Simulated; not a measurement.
# ClFH6O2Si3: molecular dynamics, part 2 of 2

Purpose: to follow the molecule's vibrations and see whether its bonds hold. The start is relaxed first. Runs: 40 steps of 2.5 fs at constant energy, with velocities drawn for 2000 K; 250 steps of 0.5 fs under a Langevin thermostat at 500 K. SMILES of the start: F[Si](Cl)(O[SiH3])O[SiH3].

RKS B3LYP-D4/6-31G. The steps go on from the part before.

### 6 Frames from the trajectory

Extended XYZ, with forces in eV/Å:

```xyz
13
time_fs=12.5 T=1372 dE=1.0078
Si   -0.237   -0.495    0.350   -2.686   -1.472   -0.709
Cl    0.042    0.348    2.273    0.153    0.297    0.310
O     1.072   -1.114   -0.348   -0.424    0.734   -0.166
Si    2.507   -1.244   -1.132    3.789    1.783    2.548
H     2.552   -2.107   -2.195   -0.367   -1.754   -2.317
H     3.307    0.089   -1.531   -1.114   -0.865    0.257
H     3.346   -1.824    0.043   -0.080    0.180   -0.821
O    -1.050    0.523   -0.708    0.291   -0.074    0.860
Si   -2.394    1.550   -1.160    0.689   -0.918   -0.521
H    -3.296    1.544    0.064   -0.042    0.260   -0.460
H    -1.774    2.937   -1.503   -0.592   -0.757    0.131
H    -2.939    0.712   -2.389    0.086    1.045    0.871
F    -1.113   -1.982    0.609    0.296    1.542    0.016
13
time_fs=25.0 T=1184 dE=1.2563
Si   -0.273   -0.508    0.354    2.054    0.331   -0.819
Cl   -0.053    0.382    2.321   -0.063    0.074   -0.356
O     1.066   -1.275   -0.255    0.859    0.639   -0.005
Si    2.506   -1.219   -1.205    0.454    1.724    1.655
H     2.244   -1.771   -2.495   -0.214   -0.654   -1.260
H     2.735    0.400   -1.425    0.266   -1.750    0.298
H     3.572   -2.083   -0.426   -0.582    0.884   -0.618
O    -0.785    0.573   -0.835   -2.276    0.578    0.249
Si   -2.362    1.477   -1.102   -0.308    0.547   -0.703
H    -2.944    1.940    0.247    0.451   -0.305   -0.414
H    -2.049    2.726   -1.988    0.119   -0.846    0.641
H    -3.610    0.800   -1.884    1.495    0.050    0.757
F    -1.079   -1.895    0.591   -2.256   -1.272    0.576
13
time_fs=37.5 T=1276 dE=1.0889
Si   -0.232   -0.517    0.312    0.288    0.217   -0.225
Cl   -0.150    0.419    2.354    0.041   -0.239   -1.081
O     1.118   -1.375   -0.156    1.633    0.406   -0.604
Si    2.494   -1.187   -1.278   -0.784    1.417   -0.795
H     1.925   -1.496   -2.699    0.356    0.077    0.870
H     2.788    0.360   -1.202   -0.007   -1.062   -0.095
H     3.818   -1.938   -1.127   -0.725   -0.039    0.496
O    -0.697    0.651   -0.921   -0.099   -1.939    1.643
Si   -2.298    1.411   -1.043    0.254    0.234    0.004
H    -2.321    2.167    0.278   -0.446    0.006   -0.417
H    -2.059    2.305   -2.260   -0.495   -0.331    0.442
H    -3.466    0.370   -1.121    0.776    0.714   -0.096
F    -1.194   -1.870    0.609   -0.791    0.537   -0.142
13
time_fs=50.0 T=1207 dE=1.1971
Si   -0.161   -0.524    0.265   -0.263   -3.239    2.374
Cl   -0.244    0.446    2.343    0.327   -0.397   -1.325
O     1.285   -1.423   -0.096   -1.797    1.522    0.433
Si    2.441   -1.115   -1.356   -0.676   -1.546   -1.855
H     1.690   -1.343   -2.804    0.924    0.456    1.579
H     3.051    0.158   -1.117    0.291    1.449   -0.087
H     3.555   -2.078   -1.189    0.000   -0.393   -0.021
O    -0.634    0.582   -0.877    0.325   -0.051   -0.098
Si   -2.204    1.361   -0.974    0.298    0.598   -0.118
H    -2.212    2.481    0.014   -0.086    0.070   -0.065
H    -2.470    1.812   -2.362    0.090    0.036   -0.140
H    -3.003    0.228   -0.566   -1.048   -0.467    0.226
F    -1.373   -1.817    0.618    1.614    1.963   -0.905
13
time_fs=62.5 T=1210 dE=1.2783
Si   -0.110   -0.665    0.331   -1.291    1.902    1.313
Cl   -0.324    0.457    2.279    0.551   -0.451   -0.602
O     1.334   -1.349   -0.020    0.579    0.284   -0.864
Si    2.417   -1.059   -1.434   -3.419   -1.711   -1.359
H     1.581   -0.930   -2.846    0.829   -0.333    1.612
H     3.069    0.142   -1.317    1.563    2.340    0.519
H     3.070   -2.315   -1.281    1.152   -0.984   -0.266
O    -0.552    0.492   -0.828   -0.358    0.146    0.066
Si   -2.126    1.314   -0.907    0.836    0.217   -0.324
H    -2.204    2.714   -0.446    0.492    0.355    0.163
H    -2.677    1.246   -2.242    0.042   -0.012   -1.121
H    -3.004    0.524   -0.128   -1.018   -0.889    1.142
F    -1.446   -1.635    0.565    0.043   -0.864   -0.280
13
time_fs=75.0 T=1172 dE=1.2056
Si   -0.099   -0.727    0.464    0.882    3.023   -2.331
Cl   -0.382    0.450    2.193    0.581    0.152    1.393
O     1.407   -1.242   -0.009   -0.013   -0.614    0.066
Si    2.375   -1.032   -1.492   -1.565    0.408   -0.298
H     1.414   -0.730   -2.667    0.539   -0.176    0.640
H     3.315    0.069   -1.275    0.297    0.467    0.184
H     3.101   -2.265   -1.749    0.332   -0.771    0.038
O    -0.503    0.417   -0.773   -0.259   -0.392    0.991
Si   -2.070    1.254   -0.850    1.572    0.373   -0.493
H    -1.677    2.705   -0.932   -0.287   -0.017   -0.005
H    -2.488    0.740   -2.159   -0.799   -0.015   -0.385
H    -2.949    1.031    0.328   -0.178   -0.169    0.012
F    -1.526   -1.517    0.486   -1.101   -2.271    0.189
13
time_fs=87.5 T=719 dE=1.8744
Si   -0.064   -0.665    0.498   -0.380   -3.295   -0.890
Cl   -0.415    0.451    2.165    0.460    0.722    2.711
O     1.479   -1.188    0.006   -1.297   -0.606    0.915
Si    2.321   -1.009   -1.534    1.961    0.411    1.277
H     1.331   -0.553   -2.469   -0.563    0.481   -0.880
H     3.483   -0.032   -1.100   -0.954   -0.492   -0.598
H     3.045   -2.234   -2.049   -0.402   -0.072    0.317
O    -0.490    0.338   -0.667   -0.889    2.183   -2.232
Si   -1.970    1.204   -0.835   -1.156    0.844   -0.948
H    -1.464    2.497   -1.460   -0.403   -0.220    0.202
H    -2.900    0.456   -1.819    0.484    0.357    0.520
H    -2.761    1.479    0.492    0.707   -0.277   -0.841
F    -1.656   -1.554    0.423    2.432   -0.035    0.446
13
time_fs=100.0 T=718 dE=1.9700
Si   -0.065   -0.718    0.471   -2.665    0.431    0.204
Cl   -0.428    0.475    2.237    0.674   -0.556    0.621
O     1.461   -1.192    0.078    0.513   -0.543   -0.969
Si    2.278   -0.975   -1.556    2.668   -0.893    2.793
H     1.467   -0.313   -2.439   -1.893    1.133   -1.849
H     3.487    0.102   -1.273   -1.084   -1.570   -0.215
H     2.572   -2.444   -1.992    0.098    1.051    0.299
O    -0.506    0.385   -0.701    2.316   -1.250   -0.354
Si   -1.906    1.199   -0.885   -3.972    2.653    0.447
H    -1.696    2.300   -1.927   -0.084   -0.439    0.347
H    -3.165    0.336   -1.212    0.892    0.392   -0.068
H    -2.246    1.824    0.577    0.246   -0.396   -1.598
F    -1.615   -1.608    0.393    2.292   -0.014    0.343
```

On run 1: The temperature starts at 2000 K and averages 1004 K in the second half, where it ranges from 570 to 1423 K; a mean near half the start is what vibrations about a minimum give, since they share energy equally between motion and strain. The total energy strays from its start by at most 11.93 meV/atom, 9.3 % of the mean kinetic energy, which is poor: the step of 2.5 fs is too long for the fastest motion. The bonds all hold.

### 7 Run 2

250 steps of 0.5 fs under a Langevin thermostat at 500 K, from the relaxed start.

input.yaml reads:

```yaml
crystal:
  periodic: [false, false, false]
  atoms:
    - { symbol: Si, position_ang: [-0.321212, -0.546894, 0.315581] }
    - { symbol: Cl, position_ang: [0.142702, 0.325137, 2.235542] }
    - { symbol: O, position_ang: [1.076745, -0.894116, -0.461055] }
    - { symbol: Si, position_ang: [2.626678, -1.295417, -1.050586] }
    - { symbol: H, position_ang: [2.485636, -2.435535, -2.011117] }
    - { symbol: H, position_ang: [3.187732, -0.092563, -1.746683] }
    - { symbol: H, position_ang: [3.501131, -1.685758, 0.10278] }
    - { symbol: O, position_ang: [-1.304841, 0.466781, -0.509401] }
    - { symbol: Si, position_ang: [-2.389198, 1.580937, -1.210274] }
    - { symbol: H, position_ang: [-3.712636, 1.472501, -0.514837] }
    - { symbol: H, position_ang: [-1.824647, 2.95928, -1.045421] }
    - { symbol: H, position_ang: [-2.530297, 1.245004, -2.663293] }
    - { symbol: F, position_ang: [-1.143793, -1.974757, 0.633065] }
basis:
  gaussian: { orbitals: "6-31G" }
hamiltonian:
  xc: b3lyp
  dispersion: d4
md:
  timestep: 0.5
  n_steps: 250
  ensemble: nvt_langevin
  temperature: 500.0
  initial_velocities: maxwell_boltzmann
  seed: 691874
  friction: 0.01
```

Launch:

```sh
dft run input.yaml --threads 2 --pin off --max-ram 3072MiB --backend cpu --events-out ev --progress --plain --runs-dir out
```

The log of the run, cut to the lines that bear on the results:

```text
Warning: RAYON_NUM_THREADS=2 ignored (pool sized by the plan → 2); use --threads N
[...]
Functional definition: B3LYP
[...]
1066 factors; integrals over basis functions are off by at most 1.7e-4 eV
[...]
mean field -43065.17757760 eV, -1582.6160853511 hartree, gradient 1.8e-5 eV, S^2 0.000000; 0 other end points of the search recorded, 0 dependent functions left out
[...]
reference -43065.17793044 eV, -1582.6160983177 hartree; 45, 45 occupied and 46, 46 virtual orbitals, 1066 factors
md step     0: t =     0.00 fs  T =   461.5 K  F+E_penalty+E_count = -43065.78257505 eV  E_kin = 0.775560 eV  (27 SCF iters)
[...]
md step    18: t =     9.00 fs  T =   354.6 K  F+E_penalty+E_count = -43065.57840578 eV  E_kin = 0.595800 eV  (32 SCF iters, 3 dispersion substeps)
[...]
md step    36: t =    18.00 fs  T =   367.5 K  F+E_penalty+E_count = -43065.44684404 eV  E_kin = 0.617521 eV  (25 SCF iters, 3 dispersion substeps)
[...]
md step    54: t =    27.00 fs  T =   299.9 K  F+E_penalty+E_count = -43065.44518478 eV  E_kin = 0.503993 eV  (26 SCF iters, 3 dispersion substeps)
[...]
md step    72: t =    36.00 fs  T =   334.7 K  F+E_penalty+E_count = -43065.46240481 eV  E_kin = 0.562406 eV  (24 SCF iters, 3 dispersion substeps)
md step    73: t =    36.50 fs  T =   365.9 K  F+E_penalty+E_count = -43065.48699014 eV  E_kin = 0.614842 eV  (25 SCF iters, 3 dispersion substeps)
```

### 8 More of the same log: dynamics from the start

Output, continued, cut to the lines that bear on the results:

```text
md step    74: t =    37.00 fs  T =   383.6 K  F+E_penalty+E_count = -43065.51464504 eV  E_kin = 0.644520 eV  (24 SCF iters, 3 dispersion substeps)
[...]
md step    99: t =    49.50 fs  T =   292.0 K  F+E_penalty+E_count = -43065.35863868 eV  E_kin = 0.490746 eV  (24 SCF iters, 3 dispersion substeps)
[...]
md step   124: t =    62.00 fs  T =   390.5 K  F+E_penalty+E_count = -43065.45608295 eV  E_kin = 0.656249 eV  (25 SCF iters, 3 dispersion substeps)
[...]
md step   149: t =    74.50 fs  T =   325.3 K  F+E_penalty+E_count = -43065.32897053 eV  E_kin = 0.546605 eV  (28 SCF iters, 3 dispersion substeps)
[...]
md step   172: t =    86.00 fs  T =   311.9 K  F+E_penalty+E_count = -43065.30480693 eV  E_kin = 0.524058 eV  (33 SCF iters, 3 dispersion substeps)
md step   173: t =    86.50 fs  T =   316.9 K  F+E_penalty+E_count = -43065.29979089 eV  E_kin = 0.532539 eV  (32 SCF iters, 3 dispersion substeps)
```

### 9 More of the same log: dynamics from the start

The log, continued, cut to the lines that bear on the results:

```text
md step   174: t =    87.00 fs  T =   327.0 K  F+E_penalty+E_count = -43065.29125746 eV  E_kin = 0.549445 eV  (32 SCF iters, 3 dispersion substeps)
[...]
md step   193: t =    96.50 fs  T =   499.3 K  F+E_penalty+E_count = -43065.24031945 eV  E_kin = 0.838948 eV  (33 SCF iters, 3 dispersion substeps)
[...]
md step   212: t =   106.00 fs  T =   367.2 K  F+E_penalty+E_count = -43065.05933073 eV  E_kin = 0.616996 eV  (32 SCF iters, 3 dispersion substeps)
[...]
md step   231: t =   115.50 fs  T =   356.8 K  F+E_penalty+E_count = -43065.20346296 eV  E_kin = 0.599484 eV  (25 SCF iters, 3 dispersion substeps)
[...]
md step   249: t =   124.50 fs  T =   534.8 K  F+E_penalty+E_count = -43065.46693837 eV  E_kin = 0.898614 eV  (33 SCF iters, 3 dispersion substeps)
[...]
Atom 3 at     2.766174    -1.320276    -0.702078 Å, force    -1.375142     0.217599     1.212887 eV/Å
Atom 4 at     2.848299    -2.238592    -1.812082 Å, force     0.145420    -0.803107    -0.613931 eV/Å
Atom 5 at     3.627730    -0.184636    -0.914606 Å, force     0.650255     0.872520    -0.200058 eV/Å
Atom 6 at     3.010772    -1.868894     0.690170 Å, force     0.072307    -0.138339    -0.404527 eV/Å
Atom 7 at    -1.463192     0.418259    -0.532256 Å, force     0.774178    -0.387931    -0.194629 eV/Å
Atom 8 at    -2.699996     0.785762    -1.661488 Å, force    -0.452322     1.117279     0.107734 eV/Å
Atom 9 at    -2.993444    -0.421611    -2.514734 Å, force     0.030294     0.160410     0.065199 eV/Å
Atom 10 at    -3.859680     1.232056    -0.785820 Å, force     0.101313    -0.346798    -0.303200 eV/Å
Atom 11 at    -2.386767     2.056649    -2.512081 Å, force     0.137843    -0.898224     0.368888 eV/Å
Atom 12 at    -0.887358    -1.975572     0.632831 Å, force     0.050353     0.261961    -0.239564 eV/Å
Dipole moment:     0.320489    -0.026817    -0.745463 e Å
```

Run time: 20 min. Hardware: 2 threads of Intel Xeon Platinum 8259CL at 2.50GHz (Skylake/Cascade Lake), shared host; peak memory 0.27 GiB.

### 10 What the atoms did

One step in 13; energies are changes from step 0:

```tsv
time (fs)	T (K)	potential energy change (meV/atom)
0.0	462	0.0
6.5	335	21.6
13.0	291	28.0
19.5	349	29.5
26.0	336	21.0
32.5	338	20.7
39.0	447	15.4
45.5	426	21.5
52.0	351	23.3
58.5	339	29.5
65.0	413	28.9
71.5	381	22.3
78.0	284	36.9
84.5	336	37.1
91.0	339	43.7
97.5	452	45.3
104.0	414	51.0
110.5	419	43.5
117.0	436	36.3
123.5	469	29.2
125.0	518	22.4
```

time (fs), T (K) and a bar:
```
      0.0        462 ######################
      5.5        327 #######
     11.0        279 #
     16.5        431 ###################
     21.5        390 ##############
     27.0        300 ###
     32.5        338 ########
     38.0        429 ##################
     43.5        342 ########
     49.0        307 ####
     54.5        395 ##############
     60.0        397 ###############
     65.0        413 #################
     70.5        434 ###################
     76.0        307 ####
     81.5        270 
     87.0        327 #######
     92.5        385 #############
     98.0        458 ######################
    103.5        398 ###############
    108.5        376 ############
    114.0        372 ############
    119.5        529 ##############################
    125.0        518 #############################
```

### 11 Frames from the trajectory

Extended XYZ, with forces in eV/Å:

```xyz
13
time_fs=15.5 T=451 dE=0.1919
Si   -0.315   -0.499    0.365   -0.192   -0.876   -2.753
Cl    0.133    0.315    2.182    0.419    0.729    1.861
O     1.067   -0.838   -0.485   -0.582    0.037    0.602
Si    2.621   -1.289   -0.976    0.416    0.093   -0.583
H     2.573   -2.448   -1.956   -0.096    0.231    0.214
H     3.178   -0.061   -1.682    0.056   -0.367    0.233
H     3.438   -1.708    0.216   -0.007    0.116   -0.048
O    -1.281    0.507   -0.500   -0.034    0.056    0.431
Si   -2.449    1.464   -1.291    0.600   -0.337   -0.392
H    -3.792    1.087   -0.802   -0.340   -0.062    0.050
H    -2.167    2.898   -1.039    0.017    0.282    0.133
H    -2.238    1.171   -2.749   -0.252    0.069   -0.001
F    -1.135   -1.952    0.564   -0.005    0.028    0.253
13
time_fs=31.0 T=376 dE=0.2023
Si   -0.306   -0.502    0.264   -0.956    0.776    1.154
Cl    0.126    0.349    2.217    0.010   -0.164   -0.167
O     1.054   -0.796   -0.516    1.150   -0.135   -0.635
Si    2.624   -1.282   -0.956    0.429    0.159    0.852
H     2.398   -2.516   -1.716    0.182   -0.299   -0.626
H     3.361   -0.130   -1.609   -0.256   -0.350   -0.062
H     3.347   -1.674    0.321   -0.043    0.159   -0.255
O    -1.277    0.556   -0.504   -0.136   -0.306   -0.244
Si   -2.490    1.318   -1.393   -0.585    0.397   -0.379
H    -3.875    0.756   -1.212    0.182   -0.181    0.238
H    -2.458    2.703   -0.886   -0.096    0.452   -0.019
H    -2.246    1.270   -2.874    0.260   -0.047    0.059
F    -1.171   -1.899    0.529   -0.140   -0.460    0.084
13
time_fs=47.0 T=358 dE=0.3418
Si   -0.347   -0.472    0.199    1.216   -0.662    2.237
Cl    0.135    0.403    2.237   -0.258   -0.500   -1.088
O     1.101   -0.691   -0.565   -0.595   -0.474    0.080
Si    2.661   -1.298   -0.942    0.955    1.754    0.455
H     2.566   -2.442   -1.845   -0.104   -0.685   -0.189
H     3.393   -0.152   -1.702   -0.422   -0.652    0.391
H     3.416   -1.498    0.384   -0.345   -0.224   -0.602
O    -1.324    0.543   -0.553   -0.539    0.715   -0.652
Si   -2.562    1.217   -1.486   -0.454   -0.321   -1.150
H    -3.736    0.306   -1.329   -0.069   -0.129   -0.155
H    -2.996    2.518   -0.968    0.153    0.581    0.202
H    -2.128    1.295   -2.975   -0.151   -0.011    0.857
F    -1.198   -1.911    0.561    0.611    0.608   -0.386
13
time_fs=62.5 T=397 dE=0.3371
Si   -0.328   -0.451    0.246   -0.471    0.506   -0.196
Cl    0.125    0.426    2.187   -0.050   -0.114   -0.233
O     1.089   -0.670   -0.584    0.745   -0.724    0.308
Si    2.719   -1.256   -0.921   -0.040    0.826    0.828
H     2.593   -2.492   -1.689   -0.165   -0.409   -0.645
H     3.358   -0.073   -1.649   -0.127   -0.559    0.222
H     3.606   -1.730    0.288   -0.785    0.649   -0.479
O    -1.339    0.574   -0.599    0.222   -0.755    0.812
Si   -2.661    1.095   -1.568    1.029    0.062   -0.548
H    -3.640   -0.040   -1.684   -0.087    0.207    0.004
H    -3.219    2.380   -1.025   -0.104   -0.210    0.064
H    -1.927    1.377   -2.879   -0.598   -0.043    0.179
F    -1.138   -1.907    0.616    0.431    0.564   -0.316
13
time_fs=78.0 T=284 dE=0.4802
Si   -0.304   -0.401    0.274    0.253   -0.904   -1.897
Cl    0.130    0.433    2.116    0.331    0.726    1.273
O     1.118   -0.752   -0.541   -0.797    0.465    0.356
Si    2.739   -1.224   -0.863   -0.014    1.369    1.194
H     2.640   -2.307   -1.787    0.061   -1.392   -0.604
H     3.476   -0.151   -1.631   -0.098    0.066    0.287
H     3.374   -1.448    0.527   -0.098   -0.134   -0.788
O    -1.383    0.557   -0.546   -0.959    0.040   -1.255
Si   -2.731    1.004   -1.654    0.573    0.184    0.853
H    -3.774   -0.064   -1.877    0.406   -0.243    0.139
H    -3.442    2.071   -0.854    0.226    0.002   -0.285
H    -2.309    1.490   -3.058    0.183   -0.217    0.806
F    -1.035   -1.879    0.621   -0.067    0.037   -0.078
13
time_fs=94.0 T=447 dE=0.4746
Si   -0.291   -0.396    0.181   -1.915    0.445    1.118
Cl    0.136    0.439    2.122    0.054    0.419   -0.002
O     1.115   -0.791   -0.483    1.116    0.264   -1.351
Si    2.736   -1.222   -0.813    0.212   -0.451    1.757
H     2.779   -2.446   -1.634   -0.080   -0.135   -0.444
H     3.487   -0.071   -1.320    0.129    0.435   -0.502
H     3.367   -1.571    0.553   -0.267    0.120   -0.593
O    -1.489    0.519   -0.557    1.426   -0.411    0.016
Si   -2.754    0.922   -1.663    0.383    1.069    0.202
H    -3.370   -0.408   -1.830   -0.452   -0.171   -0.528
H    -3.647    1.929   -0.941    0.183   -0.418   -0.243
H    -2.222    1.671   -2.942   -0.266   -0.786    0.775
F    -0.932   -1.871    0.638   -0.523   -0.379   -0.204
13
time_fs=109.5 T=434 dE=0.5924
Si   -0.325   -0.405    0.160    2.542   -1.114    1.044
Cl    0.155    0.432    2.095   -0.002    0.411   -0.055
O     1.123   -0.796   -0.589   -0.518    0.348    0.107
Si    2.770   -1.301   -0.732   -0.334    0.327    0.827
H     2.910   -2.338   -1.746   -0.153   -0.670   -0.449
H     3.431   -0.105   -1.248    0.540    0.577   -0.114
H     3.412   -1.778    0.580   -0.440    0.228   -0.415
O    -1.430    0.461   -0.605   -0.958    0.342    0.104
Si   -2.733    0.850   -1.633    0.715    0.595   -1.452
H    -3.193   -0.405   -2.268   -0.144   -0.364   -0.079
H    -3.980    1.545   -1.123    0.581    0.041    0.304
H    -1.849    1.613   -2.641   -0.994    0.029    0.198
F    -0.861   -1.900    0.637   -0.835   -0.750   -0.020
13
time_fs=125.0 T=518 dE=0.2908
Si   -0.252   -0.469    0.178   -1.164   -0.312    0.265
Cl    0.221    0.434    2.051    0.172    0.305    0.279
O     1.106   -0.750   -0.690    0.858   -0.048   -0.342
Si    2.766   -1.320   -0.702   -1.375    0.218    1.213
H     2.848   -2.239   -1.812    0.145   -0.803   -0.614
H     3.628   -0.185   -0.915    0.650    0.873   -0.200
H     3.011   -1.869    0.690    0.072   -0.138   -0.405
O    -1.463    0.418   -0.532    0.774   -0.388   -0.195
Si   -2.700    0.786   -1.661   -0.452    1.117    0.108
H    -2.993   -0.422   -2.515    0.030    0.160    0.065
H    -3.860    1.232   -0.786    0.101   -0.347   -0.303
H    -2.387    2.057   -2.512    0.138   -0.898    0.369
F    -0.887   -1.976    0.633    0.050    0.262   -0.240
```

On run 2: Against a set 500 K the second half averages 387 K with a spread of 66 K; 38 meV/atom has gone into potential energy, and a thermostat that acts over some 100 fs has not made it up in 125 fs. The bonding pattern survives the run.

### 12 Summary of results

What follows sums up all 2 parts.

| quantity | value |
| --- | --- |
| relaxation of the start | 14 moves, 0.906 eV lower |
| run 1: length | 40 steps of 2.5 fs |
| run 1: temperature, first and last step | 2000 and 718 K |
| run 1: temperature, second half | mean 1004 K, from 570 to 1423 K |
| run 1: potential energy, second half | +115 meV/atom from this run's first step |
| run 1: largest change of the total energy | 11.93 meV/atom |
| run 1: bonds formed or broken | 0 |
| run 2: length | 250 steps of 0.5 fs |
| run 2: temperature, first and last step | 462 and 518 K |
| run 2: temperature, second half | mean 387 K, from 259 to 535 K |
| run 2: potential energy, second half | +38 meV/atom from this run's first step |
| run 2: bonds formed or broken | 0 |

What this shows: Mean temperatures of the second halves: 1004 K, 387 K. No bond formed or broke in any run. A run of 125 fs with 13 atoms shows the motion but fixes no equilibrium value. The nuclei move classically, without zero-point motion, which matters most for hydrogen. The basis is very small, so the numbers are rough.
